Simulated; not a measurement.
**GaCo3N: magnetic states**

This session on GaCo3N sets out to find which magnetic order is lowest.

Program: an electronic-structure code. Level of theory: DFT PBE, scalar-relativistic, plane waves, PAW for the base; runs at other levels say so in their headings and inputs. These are calculated values, not measurements.

3 further runs of the same task are left out: 3 that didn't finish.

### Step 1. Starting point

It takes space group Pm-3m (No. 221, cubic). Conventional cell: a = 3.749 Å, b = 3.749 Å, c = 3.749 Å, α = 90.00°, β = 90.00°, γ = 90.00°. Ga (site symmetry m-3m) is surrounded by 12 Co at 2.65 Å. Around N (site symmetry m-3m) lie 6 Co at 1.87 Å. Co (site symmetry 4/mmm) is surrounded by 2 N at 1.87 Å.

As a file:

```
Ga N Co
1.0
     3.74915    0.00000    0.00000
     0.00000    3.74915    0.00000
     0.00000    0.00000    3.74915
Ga N Co
1 1 3
Direct
  0.00000 0.00000 0.00000
  0.50000 0.50000 0.50000
  0.50000 0.50000 0.00000
  0.50000 0.00000 0.50000
  0.00000 0.50000 0.50000
```

This cell was relaxed beforehand with the same method: volume 10.54 Å³/atom, gap on the mesh none (metal), site moments up to 0.9 μB.

This is a hypothetical structure, made by putting the elements on a prototype's sites.

### Step 2. Relaxation, start: no spin polarisation

File input.yaml:

```yaml
crystal:
  lattice:
    - [3.7491484714, 0.0, 0.0]
    - [0.0, 3.7491484714, 0.0]
    - [0.0, 0.0, 3.7491484714]
  atoms:
    - { symbol: Ga, position: [0.0, 0.0, 0.0] }
    - { symbol: "N", position: [0.5, 0.5, 0.5] }
    - { symbol: Co, position: [0.5, 0.5, 0.0] }
    - { symbol: Co, position: [0.5, 0.0, 0.5] }
    - { symbol: Co, position: [0.0, 0.5, 0.5] }
basis:
  ecutwfc: 420
kpoints:
  mp_grid: { grid: [10, 10, 10] }
hamiltonian:
  xc: pbe
scf:
  occupations: { method: gaussian, width: 0.1 }
  lower_state_search: "off"
output:
  forces: true
  stress: true
  eigenvalues: true
relax:
  adjacent_minimum: "off"
  f_tol: 0.01
  max_steps: 60
  cell: { stress_tol: 0.05 }
```

Command:

```
$ dft run input.yaml --threads 1 --pin off --max-ram 2560MiB --backend cpu --events-out ev --progress --plain --runs-dir out
```

The log of the run:

```text
Warning: RAYON_NUM_THREADS=1 ignored (pool sized by the plan → 1); use --threads N
Engine: dft, x86_64-unknown-linux-gnu
Pseudopotentials: kind: paw
Pseudopotential: Ga, paw, valence charge 13, recommended cutoff 420 eV (normal), Ga.paw
Pseudopotential: N, paw, valence charge 5, recommended cutoff 420 eV (normal), N.paw
Pseudopotential: Co, paw, valence charge 17, recommended cutoff 420 eV (normal), Co.paw
Functional definition: PBE
  parameter kappa = 0.804
  parameter beta = 0.06672455060314922
  exchange = pbe_x(kappa = kappa, mu = beta*pi^2/3)
  correlation = pbe_c(beta = beta)
Crystal: 5 atoms, lattice volume = 52.698 Å³
Basis set: ecut = 420 eV, 1021 PW (Γ), exchange–correlation on 54×54×54 points (8 copies of the dense FFT grid, shifted against one another)
Bands: 42, of which v1, the nominal top of the filled ones, is band 35 counted from 1 (34 counted from 0)
Symmetry: 48 space group operations
Space group: Pm-3m (ITA 221), of the structure as read, at distance tolerance 3.7e-5 Å
k-points: 56 of 1000
Non-local potential: Ga, projectors of the file, l = 0: 2, l = 1: 2, l = 2: 3, l = 3: 1
Non-local potential: N, projectors of the file, l = 0: 2, l = 1: 2, l = 2: 1
Non-local potential: Co, projectors of the file, l = 0: 3, l = 1: 2, l = 2: 3, l = 3: 1
PAW form: soft (Blöchl's): semilocal exchange-correlation on the pseudo side does not see the compensation charge
PAW one-centre angular grid: Ga, 590 points (default); XC on 64 Gauss nodes
PAW one-centre angular grid: N, 110 points (default); XC on 64 Gauss nodes
PAW one-centre angular grid: Co, 590 points (default); XC on 64 Gauss nodes
Initial density: superposition of atomic densities (neutral atoms: chi_scale 0, normalization atom), corrected by the library's trained network
Initial wavefunctions: pseudopotential atomic-orbital guess
Functional: x = pbe(κ = 0.804, μ = 0.2195149727645171), c = pbe(β = 0.06672455060314922)
SCF iter   1: F=—  HF=-19545.996804 eV  |F-HF|=—  |Δ(HF+E_count)|=         —  Δρ=5.30e-3  dr2=2.62e-3  ethr=1.77e-3  ⟨swp⟩=5.9  Hψ=7642  notcnv=0
preconditioner: auto → Kerker (q_TF=auto, 2.854 Å⁻¹)  [metal: Δε(μ)=0.006 eV  Ē_g=9.725 eV  σ=0.100 eV  W_gap=0.03  n_scr=18 (ndim 8)  ℏωp=34.3 eV  f_vac=0.000  D(μ)=6.19/eV (n_scr^D=80)]
SCF iter   2: F=—  HF=-19545.997285 eV  |F-HF|=—  |Δ(HF+E_count)|=   4.81e-4  Δρ=2.80e-3  dr2=7.66e-4  ethr=3.80e-6  ⟨swp⟩=2.2  Hψ=4612  notcnv=0  defer=1
SCF iter   3: F=—  HF=-19545.997078 eV  |F-HF|=—  |Δ(HF+E_count)|=   2.06e-4  Δρ=5.53e-4  dr2=9.99e-5  ethr=1.11e-6  ⟨swp⟩=2.0  Hψ=2856  notcnv=0  defer=1
SCF iter   4: F=—  HF=-19545.997033 eV  |F-HF|=—  |Δ(HF+E_count)|=   4.53e-5  Δρ=2.18e-4  dr2=1.69e-5  ethr=1.45e-7  ⟨swp⟩=2.0  Hψ=2912  notcnv=0  defer=1
SCF iter   5: F=—  HF=-19545.997220 eV  |F-HF|=—  |Δ(HF+E_count)|=   1.87e-4  Δρ=9.05e-5  dr2=4.56e-6  ethr=2.45e-8  ⟨swp⟩=2.7  Hψ=3448  notcnv=0  defer=1
SCF iter   6: F=—  HF=-19545.997219 eV  |F-HF|=—  |Δ(HF+E_count)|=   1.07e-6  Δρ=3.32e-5  dr2=5.11e-7  ethr=6.61e-9  ⟨swp⟩=2.0  Hψ=3066  notcnv=0  defer=1
SCF iter   7: F=-19545.997219 eV  HF=-19545.997219 eV  |F-HF|=2.92e-9  |Δ(HF+E_count)|=   9.82e-8  Δρ=1.34e-5  dr2=3.91e-8  ethr=1.45e-10  ⟨swp⟩=7.5  Hψ=9993  notcnv=0
SCF 1 converged in 7 iterations: F = -19545.997219 eV  dr2 = 3.91e-8
relax step   1: F+E_penalty+E_count = -19545.99721895 eV  Δ(F+E_penalty+E_count) = +0.000e0 eV  max|allowed force component| = 8.841e-29 eV/Å  Δτ_max = 0.0000 Å  P = -3.011 GPa  Ω = 52.698 Å³  (7 SCF iters, dr2 threshold 1.00e-7 eV, accepted)
Crystal: 5 atoms, lattice volume = 52.314 Å³
Initial density: handed on by an earlier stage of this run
Initial wavefunctions: those handed on with the density
iter 1 solved again at ethr=5.49e-7 eV; its pass at ethr=3.10e-3 eV (dr2=3.79e-4 eV) is discarded
SCF iter   1: F=—  HF=-19546.003229 eV  |F-HF|=—  |Δ(HF+E_count)|=         —  Δρ=1.09e-3  dr2=4.26e-4  ethr=5.49e-7  ⟨swp⟩=2.0  Hψ=9824  notcnv=0
preconditioner: auto → Kerker (q_TF=auto, 2.857 Å⁻¹)  [metal: Δε(μ)=0.002 eV  Ē_g=9.773 eV  σ=0.100 eV  W_gap=0.01  n_scr=18 (ndim 8)  ℏωp=34.4 eV  f_vac=0.000  D(μ)=6.13/eV (n_scr^D=80)]
SCF iter   2: F=—  HF=-19546.003347 eV  |F-HF|=—  |Δ(HF+E_count)|=   1.18e-4  Δρ=4.51e-4  dr2=1.02e-4  ethr=5.49e-7  ⟨swp⟩=1.1  Hψ=2368  notcnv=0
SCF iter   3: F=—  HF=-19546.003328 eV  |F-HF|=—  |Δ(HF+E_count)|=   1.93e-5  Δρ=9.77e-5  dr2=1.02e-5  ethr=1.48e-7  ⟨swp⟩=2.0  Hψ=3320  notcnv=0
SCF iter   4: F=—  HF=-19546.003326 eV  |F-HF|=—  |Δ(HF+E_count)|=   1.84e-6  Δρ=6.34e-5  dr2=2.50e-6  ethr=1.47e-8  ⟨swp⟩=2.0  Hψ=3093  notcnv=0
SCF iter   5: F=—  HF=-19546.003325 eV  |F-HF|=—  |Δ(HF+E_count)|=   1.14e-6  Δρ=2.14e-5  dr2=5.54e-7  ethr=3.63e-9  ⟨swp⟩=2.0  Hψ=2667  notcnv=0
SCF iter   6: F=-19546.003325 eV  HF=-19546.003325 eV  |F-HF|=4.03e-9  |Δ(HF+E_count)|=   1.49e-7  Δρ=1.45e-5  dr2=5.37e-8  ethr=7.25e-10  ⟨swp⟩=5.0  Hψ=8538  notcnv=0
SCF 2 converged in 6 iterations: F = -19546.003325 eV  dr2 = 5.37e-8
relax step   2: F+E_penalty+E_count = -19546.00332460 eV  Δ(F+E_penalty+E_count) = -6.106e-3 eV  max|allowed force component| = 1.977e-29 eV/Å  Δτ_max = 0.0000 Å  P = -1.405 GPa  Ω = 52.314 Å³  energy of the carried Pulay correction = +8.004e-4 eV  (6 SCF iters, dr2 threshold 5.00e-7 eV, accepted)
Crystal: 5 atoms, lattice volume = 51.983 Å³
iter 1 solved again at ethr=4.22e-7 eV; its pass at ethr=3.10e-3 eV (dr2=2.91e-4 eV) is discarded
SCF iter   1: F=—  HF=-19546.005325 eV  |F-HF|=—  |Δ(HF+E_count)|=         —  Δρ=9.54e-4  dr2=3.27e-4  ethr=4.22e-7  ⟨swp⟩=2.0  Hψ=9815  notcnv=0
preconditioner: auto → Kerker (q_TF=auto, 2.860 Å⁻¹)  [metal: Δε(μ)=0.003 eV  Ē_g=9.815 eV  σ=0.100 eV  W_gap=0.02  n_scr=18 (ndim 8)  ℏωp=34.5 eV  f_vac=0.000  D(μ)=6.06/eV (n_scr^D=80)]
SCF iter   2: F=—  HF=-19546.005461 eV  |F-HF|=—  |Δ(HF+E_count)|=   1.36e-4  Δρ=4.00e-4  dr2=8.04e-5  ethr=4.22e-7  ⟨swp⟩=1.1  Hψ=2366  notcnv=0
SCF iter   3: F=—  HF=-19546.005446 eV  |F-HF|=—  |Δ(HF+E_count)|=   1.54e-5  Δρ=8.46e-5  dr2=7.72e-6  ethr=1.16e-7  ⟨swp⟩=2.0  Hψ=3309  notcnv=0
SCF iter   4: F=—  HF=-19546.005444 eV  |F-HF|=—  |Δ(HF+E_count)|=   1.45e-6  Δρ=5.60e-5  dr2=1.93e-6  ethr=1.12e-8  ⟨swp⟩=2.0  Hψ=3103  notcnv=0
iter 5 did not close the SCF: its close was put off for the readings that it lacked (scf_convergence_deferred on its scf_iter line)
SCF iter   5: F=-19546.005443 eV  HF=-19546.005443 eV  |F-HF|=5.03e-7  |Δ(HF+E_count)|=   8.50e-7  Δρ=1.85e-5  dr2=4.08e-7  ethr=2.80e-9  ⟨swp⟩=2.0  Hψ=2674  notcnv=0
SCF iter   6: F=-19546.005443 eV  HF=-19546.005443 eV  |F-HF|=3.63e-9  |Δ(HF+E_count)|=   1.16e-7  Δρ=1.30e-5  dr2=4.17e-8  ethr=5.91e-10  ⟨swp⟩=2.8  Hψ=8606  notcnv=0
SCF 3 converged in 6 iterations: F = -19546.005443 eV  dr2 = 4.17e-8
relax step   3: F+E_penalty+E_count = -19546.00544311 eV  Δ(F+E_penalty+E_count) = -2.119e-3 eV  max|allowed force component| = 1.420e-29 eV/Å  Δτ_max = 0.0000 Å  P = +0.035 GPa  Ω = 51.983 Å³  energy of the carried Pulay correction = +1.495e-3 eV  (6 SCF iters, dr2 threshold 5.00e-7 eV, accepted)
Basis set: ecut = 420 eV, 1021 PW (Γ), exchange–correlation on 50×50×50 points (8 copies of the dense FFT grid, shifted against one another)
Initial wavefunctions: pseudopotential atomic-orbital guess (no wavefunctions were taken with the density)
iter 1 solved again at ethr=7.33e-8 eV; its pass at ethr=3.10e-3 eV (dr2=5.06e-5 eV) is discarded
SCF iter   1: F=—  HF=-19546.004292 eV  |F-HF|=—  |Δ(HF+E_count)|=         —  Δρ=8.17e-5  dr2=4.62e-7  ethr=7.33e-8  ⟨swp⟩=3.2  Hψ=14349  notcnv=0
preconditioner: auto → Kerker (q_TF=auto, 2.860 Å⁻¹)  [metal: Δε(μ)=0.003 eV  Ē_g=9.817 eV  σ=0.100 eV  W_gap=0.01  n_scr=18 (ndim 8)  ℏωp=34.5 eV  f_vac=0.000  D(μ)=6.05/eV (n_scr^D=80)]
SCF iter   2: F=—  HF=-19546.004045 eV  |F-HF|=—  |Δ(HF+E_count)|=   2.47e-4  Δρ=5.34e-5  dr2=3.68e-7  ethr=6.70e-10  ⟨swp⟩=3.0  Hψ=4996  notcnv=0
SCF iter   3: F=—  HF=-19546.004045 eV  |F-HF|=—  |Δ(HF+E_count)|=   3.44e-8  Δρ=1.09e-5  dr2=2.30e-8  ethr=5.33e-10  ⟨swp⟩=2.0  Hψ=2917  notcnv=0
SCF iter   4: F=—  HF=-19546.004045 eV  |F-HF|=—  |Δ(HF+E_count)|=   7.32e-9  Δρ=5.51e-6  dr2=1.06e-8  ethr=3.33e-11  ⟨swp⟩=2.1  Hψ=4271  notcnv=0
SCF iter   5: F=—  HF=-19546.004045 eV  |F-HF|=—  |Δ(HF+E_count)|=   2.62e-9  Δρ=2.00e-6  dr2=2.09e-9  ethr=1.53e-11  ⟨swp⟩=2.0  Hψ=2756  notcnv=0
SCF iter   6: F=—  HF=-19546.004045 eV  |F-HF|=—  |Δ(HF+E_count)|=  7.64e-11  Δρ=4.72e-7  dr2=1.93e-10  ethr=3.03e-12  ⟨swp⟩=2.0  Hψ=2908  notcnv=0
SCF iter   7: F=-19546.004045 eV  HF=-19546.004045 eV  |F-HF|=2.18e-11  |Δ(HF+E_count)|=  5.09e-11  Δρ=2.29e-7  dr2=3.17e-11  ethr=1.00e-12  ⟨swp⟩=4.1  Hψ=8453  notcnv=0
SCF 4 converged in 7 iterations: F = -19546.004045 eV  dr2 = 3.17e-11
relax step   4: F+E_penalty+E_count = -19546.00404518 eV  Δ(F+E_penalty+E_count) = +1.398e-3 eV  max|allowed force component| = 6.458e-29 eV/Å  Δτ_max = 0.0000 Å  P = +0.003 GPa  Ω = 51.983 Å³  stress off target by 3.19e-3 GPa  SCF on the basis re-selected at this cell (its energy is not comparable with the rows above)  (7 SCF iters)
basis re-selected at this cell: Δ(F+E_penalty+E_count) = +1.398e-3 eV, ΔP = -0.031 GPa vs the last step (what re-selecting the basis moved, of the pressure what is left beyond the Pulay correction that the steps carried, after the strain that the cell walked since its last selection, with what the two solves' SCF thresholds leave and, on support functions, any second-order correction that the steps lacked; it is no measure of the basis error at this ecutwfc). The dense FFT grid was sized anew with the basis: this SCF ran on 25×25×25 points, the steps before it on 27×27×27, so part of this shift can come from that change (see relax.cell in the input reference). This SCF's stress stands 3.19e-3 GPa from its target on what of the cell is left free (relax.cell.stress_tol is 5.00e-2 GPa) and its largest allowed force component is 6.46e-29 eV/Å (relax.f_tol is 1.00e-2 eV/Å): within both
SCF converged after 7 iterations
Free energy (F): -19546.004045 eV
Harris-Foulkes:  -19546.004045 eV  (|F-HF|=2.18e-11)
Internal energy: -19545.973773 eV  (E = F + TS)
E sigma→0 (E₀):  -19545.988909 eV
Entropy (-TS):   -0.030272 eV (-6.054 meV/atom)
Fermi energy:    17.272187 eV
--- Per-component energies (eV) ---
  E_band       = -721.163377
  E_kinetic    = 1611.392912
  E_local      = -10857.281658  (includes V_loc(G=0)·N_el)
  E_nonlocal   = 1849.725033
  E_hartree    = 4668.476420
  E_xc         = -605.510442
  E_vxc        = -749.472158  (∫ρ·V_xc dr)
  E_paw        = -6671.019843  (= ΣΔE_a)
  E_vpaw       = -1912.479789  (= ΣTr[D̂ρ^β])
  E_aug_tail   = -0.000076  (compensation charges beyond the density's cutoff)
  E_ewald      = -9541.756118
  E_smearing   = -0.030272  (= −TS)
  E_closure    = 0.000000  (closes the sum)
  Σ components = -19546.004045   (vs F -19546.004045, Δ=0.00e0)
--- Forces (eV/Å), atoms counted from 1 ---
  atom   1  Ga     0.00000000     0.00000000     0.00000000
  atom   2  N      0.00000000     0.00000000     0.00000000
  atom   3  Co     0.00000000    -0.00000000     0.00000000
  atom   4  Co     0.00000000    -0.00000000    -0.00000000
  atom   5  Co     0.00000000     0.00000000    -0.00000000
  max |Σ_I F_I| component: 5.57e-29 eV/Å
--- Stress (GPa, compression-positive) ---
        0.003189       0.000000       0.000000
        0.000000       0.003189       0.000000
        0.000000       0.000000       0.003189
  P = ⅓ Tr σ = 0.0032 GPa (0.032 kbar)
--- Band table (eV; the first three rows and the last of 56) ---
  k-point 0: bands = ["-77.7479", "-77.7196", "-77.7196", "-41.5611", "-41.5611", "-41.5611", "-40.8119", "-40.8119", "-40.8119", "-40.7985", "-40.7985", "-40.7985", "-0.8572", "2.1811", "2.1811", "2.2137", "2.2137", "2.2137", "7.8372", "11.5818", "11.5818", "11.5818", "13.7874", "13.7874", "13.7874", "14.1818", "14.1818", "15.9733", "15.9733", "16.2484", "16.2484", "16.2484", "17.0788", "17.0788", "17.0788", "17.3621", "18.9622", "19.3409", "19.3409", "19.3409", "23.4158", "23.4158"]
  k-point 1: bands = ["-77.7472", "-77.7202", "-77.7196", "-41.5608", "-41.5608", "-41.5607", "-40.8126", "-40.8117", "-40.8117", "-40.7989", "-40.7989", "-40.7986", "-0.8084", "2.1824", "2.1866", "2.2135", "2.2135", "2.2142", "7.8839", "11.3139", "11.5270", "11.5270", "13.8048", "13.8350", "13.8350", "14.1135", "14.2513", "15.9731", "15.9937", "16.1977", "16.1977", "16.2251", "17.0710", "17.0710", "17.0789", "17.3164", "18.7481", "19.3984", "19.5293", "19.5293", "23.4406", "23.8293"]
  k-point 2: bands = ["-77.7455", "-77.7219", "-77.7196", "-41.5601", "-41.5601", "-41.5596", "-40.8145", "-40.8112", "-40.8112", "-40.8002", "-40.8002", "-40.7989", "-0.6761", "2.1858", "2.2007", "2.2129", "2.2129", "2.2153", "7.9815", "10.7838", "11.3965", "11.3965", "13.7906", "13.8521", "13.9342", "13.9342", "14.4496", "15.9166", "15.9706", "16.1066", "16.1066", "16.1625", "17.0528", "17.0528", "17.0792", "17.1822", "18.6197", "19.4281", "20.0169", "20.0169", "23.5193", "24.6627"]
  k-point 55: bands = ["-77.7290", "-77.7290", "-77.7290", "-41.6840", "-41.4926", "-41.4926", "-40.8624", "-40.8624", "-40.8624", "-40.7556", "-40.7556", "-40.7556", "0.8525", "2.1724", "2.1724", "2.1724", "2.2689", "2.2689", "8.6682", "8.6682", "8.6682", "10.5127", "14.4967", "14.4967", "14.4967", "14.9363", "14.9363", "14.9363", "15.3173", "15.3173", "15.3173", "16.6058", "16.6058", "17.1169", "17.1169", "17.1169", "18.8147", "18.8147", "18.8147", "18.8168", "25.6492", "25.6492"]
--- Relaxed structure (3 steps of the walk, 3 accepted, 1 SCFs on fresh bases) ---
  F+E_penalty+E_count = -19546.00404518 eV   max|allowed force component| = 6.458e-29 eV/Å   (the final SCF, on the basis selected at the relaxed cell)
  cell:  # Å, volume = 51.9829 Å³
    - [3.7321008413726946, 2.046300565911438e-34, 0.0]
    - [1.4043239177823594e-34, 3.7321008413726946, 0.0]
    - [0.0, 0.0, 3.7321008413726946]
  atoms:
    - { symbol: Ga, position: [-2.5149796252978643e-36, 8.026530718680699e-38, 2.6755102399198028e-37] }
    - { symbol: N, position: [0.5, 0.5, 0.5] }
    - { symbol: Co, position: [0.5, 0.5, -2.675510239999617e-37] }
    - { symbol: Co, position: [0.5, -5.35102047518083e-38, 0.5] }
    - { symbol: Co, position: [-3.7457143384791604e-37, 0.5, 0.5] }
```

Run time: 73 s. Hardware: 1 thread of Intel Xeon at 2.50GHz (Skylake/Cascade Lake), shared host; peak memory 0.43 GiB.

Step by step:

```
step  energy from step 1 (eV/cell)  largest force component (eV/Å)  pressure (GPa)  volume (Å³)
   1                        0.0000                          0.0000           -3.01        52.70
   2                       -0.0061                          0.0000           -1.40        52.31
   3                       -0.0082                          0.0000            0.03        51.98
   4                       -0.0068                          0.0000            0.00        51.98
```

Step 1 is the start. Step 4 repeats the geometry before it on a plane-wave basis chosen anew for that cell, so its energy need not be comparable with the rows above.

|  | before | after | change |
| --- | --- | --- | --- |
| a (Å) | 3.749 | 3.732 | -0.5 % |
| b (Å) | 3.749 | 3.732 | -0.5 % |
| c (Å) | 3.749 | 3.732 | -0.5 % |
| volume (Å³/atom) | 10.54 | 10.40 | -1.4 % |
| shortest distance (Å) | 1.875 | 1.866 | -0.5 % |
| space group (0.01 Å) | Pm-3m | Pm-3m | same |

Forces and stress were held to the start's 48 operations: a distortion of lower symmetry was not tested.

Result: -3909.1978 eV/atom at zero smearing, volume 10.40 Å³/atom and no gap on the mesh.

(Continued in part 2 of 3.)
